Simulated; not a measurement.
# C6H9N (cyclopentanecarbonitrile) at B3LYP/6-31G(d) (spherical functions)

Aim: the energy change on altering one bond length of C6H9N (cyclopentanecarbonitrile) at B3LYP/6-31G* (spherical functions), from 2 runs. 

The calculation is run with an electronic-structure code.

37 further runs of the same task are left out: 37 set aside as unsound or not needed. Runs told in other sessions of the task aren't counted.

### 1 The system as given

The species is C6H9N (16 atoms), meant as a singlet with charge 0. As SMILES, `N#CC1CCCC1`. The shape is that of a PBE0-D4/def2-TZVP optimisation. This is one conformer, not always the lowest.

Bond lengths: N1–C2 1.150 Å, C2–C3 1.458 Å, C3–C4 1.535 Å, C4–C5 1.532 Å, C5–C6 1.545 Å, C3–C7 1.535 Å, C6–C7 1.533 Å, C3–H8 1.093 Å, C4–H9 1.090 Å, C4–H10 1.093 Å, C5–H11 1.091 Å, C5–H12 1.092 Å, C6–H13 1.091 Å, C6–H14 1.091 Å, C7–H15 1.090 Å, C7–H16 1.093 Å. Some angles: N1–C2–C3 178.8°, C2–C3–C4 111.0°, C2–C3–C7 111.1°, C4–C3–C7 102.2°, C3–C4–C5 104.3°, C4–C5–C6 106.0°, C5–C6–C7 106.0°, C3–C7–C6 104.4°, C2–C3–H8 107.7°, C4–C3–H8 112.4°.

### 2 A single-point energy at B3LYP/6-31G(d) (spherical functions)

Input file job.yaml:

```yaml
crystal:
  periodic: [false, false, false]
  atoms:
    - {symbol: "N", position_ang: [1.184170, -2.728180, 0.437850]}
    - {symbol: C, position_ang: [0.881890, -1.650610, 0.703440]}
    - {symbol: C, position_ang: [0.487380, -0.281670, 1.013170]}
    - {symbol: C, position_ang: [1.090210, 0.707090, 0.005110]}
    - {symbol: C, position_ang: [0.193830, 0.580980, -1.231270]}
    - {symbol: C, position_ang: [-1.173830, 0.079940, -0.715310]}
    - {symbol: C, position_ang: [-1.020120, -0.080710, 0.801470]}
    - {symbol: H, position_ang: [0.795960, -0.070750, 2.040180]}
    - {symbol: H, position_ang: [2.143480, 0.515030, -0.201510]}
    - {symbol: H, position_ang: [1.012700, 1.707450, 0.439540]}
    - {symbol: H, position_ang: [0.116200, 1.530270, -1.763200]}
    - {symbol: H, position_ang: [0.619870, -0.140350, -1.931020]}
    - {symbol: H, position_ang: [-1.420940, -0.880000, -1.172210]}
    - {symbol: H, position_ang: [-1.986840, 0.765170, -0.959580]}
    - {symbol: H, position_ang: [-1.619230, -0.892890, 1.214170]}
    - {symbol: H, position_ang: [-1.304730, 0.839220, 1.319180]}
basis:
  gaussian:
    orbitals: 6-31G_st_-spherical.json
accuracy: high
output: {orbitals: {seedname: orbitals}}
hamiltonian:
  xc: {name: B3LYP}
```

The basis set 6-31G* is read from a file made from the Basis Set Exchange's data (not shown).

Launch:

```
$ dft run job.yaml --threads 1 --pin off --max-ram 3480MiB --events-out events.jsonl --progress --plain --runs-dir runs
```

Output:

```text
Warning: RAYON_NUM_THREADS=1 ignored (pool sized by the plan → 1); use --threads N
Functional definition: B3LYP
  name "B3LYP"
  parameter a0 = 0.2
  parameter ax = 0.72
  parameter ac = 0.81
  exchange = (1 - a0 - ax)*slater_x + ax*b88_x + a0*exact_x
  correlation = (1 - ac)*vwn_rpa_c + ac*lyp_c
2971 factors; integrals over basis functions are off by at most 3.5e-9 eV
mean field evaluation 1: about -7848.7683 eV, gradient 6.2e1 eV
mean field evaluation 2: about -7840.8273 eV, gradient 8.6e1 eV
mean field evaluation 4: about -7857.9310 eV, gradient 6.2e0 eV
mean field evaluation 8: about -7858.3742 eV, gradient 3.6e-1 eV
mean field evaluation 16: about -7858.3746 eV, gradient 9.1e-5 eV
mean field -7858.37462056 eV, -288.7899407079 hartree, gradient 4.4e-8 eV, S^2 0.000000; 0 other end points of the search recorded, 0 dependent functions left out
reference -7858.37465770 eV, -288.7899420727 hartree; 26, 26 occupied and 90, 90 virtual orbitals, 2971 factors
Total energy: -7858.37465770 eV, -288.7899420727 hartree
```

It took 10 s on 1 thread of Intel Xeon 6975P-C (Granite Rapids), shared host; peak memory 0.54 GiB.

### 3 The distorted shape

Input file job.yaml:

```yaml
crystal:
  periodic: [false, false, false]
  atoms:
    - {symbol: "N", position_ang: [1.207458, -3.012960, 0.597425]}
    - {symbol: C, position_ang: [0.905178, -1.935390, 0.863015]}
    - {symbol: C, position_ang: [0.510668, -0.566450, 1.172745]}
    - {symbol: C, position_ang: [1.113498, 0.422310, 0.164685]}
    - {symbol: C, position_ang: [0.217118, 0.296200, -1.071695]}
    - {symbol: C, position_ang: [-1.150542, -0.204840, -0.555735]}
    - {symbol: C, position_ang: [-0.996832, -0.365490, 0.961045]}
    - {symbol: H, position_ang: [0.819248, -0.355530, 2.199755]}
    - {symbol: H, position_ang: [2.166768, 0.230250, -0.041935]}
    - {symbol: H, position_ang: [1.035988, 1.422670, 0.599115]}
    - {symbol: H, position_ang: [0.116200, 1.530270, -1.763200]}
    - {symbol: H, position_ang: [0.643158, -0.425130, -1.771445]}
    - {symbol: H, position_ang: [-1.397652, -1.164780, -1.012635]}
    - {symbol: H, position_ang: [-1.963552, 0.480390, -0.800005]}
    - {symbol: H, position_ang: [-1.595942, -1.177670, 1.373745]}
    - {symbol: H, position_ang: [-1.281442, 0.554440, 1.478755]}
basis:
  gaussian:
    orbitals: 6-31G_st_-spherical.json
hamiltonian:
  xc: {name: B3LYP}
accuracy: high
output:
  orbitals: {seedname: orbitals}
```

The basis set 6-31G* is read from a file made from the Basis Set Exchange's data (not shown).

Launch:

```
$ dft run job.yaml --threads 1 --pin off --max-ram 3480MiB --events-out events.jsonl --progress --plain --runs-dir runs
```

Output, shortened:

```text
Warning: RAYON_NUM_THREADS=1 ignored (pool sized by the plan → 1); use --threads N
[... 7 set-up lines as earlier in the session ...]
2975 factors; integrals over basis functions are off by at most 3.5e-9 eV
mean field evaluation 1: about -7847.7146 eV, gradient 6.2e1 eV
mean field evaluation 2: about -7838.6672 eV, gradient 8.8e1 eV
mean field evaluation 4: about -7856.9430 eV, gradient 7.2e0 eV
mean field evaluation 8: about -7857.4067 eV, gradient 1.8e-1 eV
mean field evaluation 16: about -7857.4068 eV, gradient 6.8e-5 eV
mean field -7857.40680994 eV, -288.7543743235 hartree, gradient 5.1e-8 eV, S^2 0.000000; 0 other end points of the search recorded, 0 dependent functions left out
reference -7857.40684845 eV, -288.7543757388 hartree; 26, 26 occupied and 90, 90 virtual orbitals, 2975 factors
Total energy: -7857.40684845 eV, -288.7543757388 hartree
```

Wall time 11 s (1 thread of Intel Xeon 6975P-C (Granite Rapids), shared host); peak memory 0.55 GiB.

### 4 Outcome

Level: B3LYP/6-31G* (spherical functions).

```
                                                          quantity          value
                                         first shape: total energy  -288.78994 Eh
                                          first shape: HOMO energy       -8.48 eV
                                          first shape: LUMO energy        0.93 eV
                                        first shape: HOMO–LUMO gap        9.41 eV
                                     distorted shape: total energy  -288.75438 Eh
                                      distorted shape: HOMO energy       -8.35 eV
                                      distorted shape: LUMO energy        0.56 eV
                                    distorted shape: HOMO–LUMO gap        8.91 eV
energy change with the C5–H11 bond stretched from 1.091 to 1.418 Å       0.968 eV
```

In words: With the C5–H11 bond stretched from 1.091 to 1.418 Å the energy rises by 0.97 eV (93.4 kJ/mol). The first shape isn't relaxed at this level, so the change isn't measured from a minimum.
